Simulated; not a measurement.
# CrBrO: the cost of one run

Method: DFT PBE+U, scalar-relativistic, plane waves, PAW.

## Step 1: Starting point

Symmetry: Pmmn, No. 59, orthorhombic system. Conventional cell: a = 3.232 Å, b = 3.863 Å, c = 8.360 Å, α = 90.00°, β = 90.00°, γ = 90.00°. Cr (site symmetry mm2) is surrounded by 4 O at 1.98 to 2.01 Å and 2 Br at 2.44 Å. Around Br (site symmetry mm2) lie 2 Cr at 2.44 Å. O (site symmetry mm2) is surrounded by 4 Cr at 1.98 to 2.01 Å.

Structure file:

```
Cr Br O
1.0
     3.23200    0.00000    0.00000
     0.00000    3.86300    0.00000
     0.00000    0.00000    8.36000
Cr Br O
2 2 2
Direct
  0.50000 0.50000 0.10200
  0.00000 0.00000 0.89800
  0.00000 0.50000 0.32000
  0.50000 0.00000 0.68000
  0.00000 0.50000 0.96500
  0.50000 0.00000 0.03500
```

The structure comes from the Crystallography Open Database.

## Step 2: Self-consistent density

File input.yaml:

```yaml
crystal:
  lattice:
    - [3.232, 0.0, 0.0]
    - [0.0, 3.863, 0.0]
    - [0.0, 0.0, 8.36]
  atoms:
    - { symbol: Cr, position: [0.5, 0.5, 0.102], spin: 3.0 }
    - { symbol: Cr, position: [0.0, 0.0, 0.898], spin: 3.0 }
    - { symbol: Br, position: [0.0, 0.5, 0.32] }
    - { symbol: Br, position: [0.5, 0.0, 0.68] }
    - { symbol: O, position: [0.0, 0.5, 0.965] }
    - { symbol: O, position: [0.5, 0.0, 0.035] }
magnetization:
  spin_polarized: true
basis:
  ecutwfc: 500
  fft_grid_basis: typed
kpoints:
  mp_grid: { grid: [8, 8, 4] }
hamiltonian:
  xc: pbe
  hubbard: { sites: [{ species: Cr, l: d, u_eff: 3.7 }] }
scf:
  occupations: { method: gaussian, width: 0.05 }
output:
  forces: true
  stress: true
  eigenvalues: true
  bader: true
  write_density: true
  volumetric_format: npy
  populations: true
  elf: true
```

Launch:

```
> dft run input.yaml --threads 2 --pin off --max-ram 4096MiB --backend cpu --events-out ev --progress --plain --runs-dir out
```

**Question.** How long does this run take on 2 threads of AMD EPYC 9R45 (Zen 5), shared host, and how much memory does it need?

About 29 s, with a peak of 1 GiB.
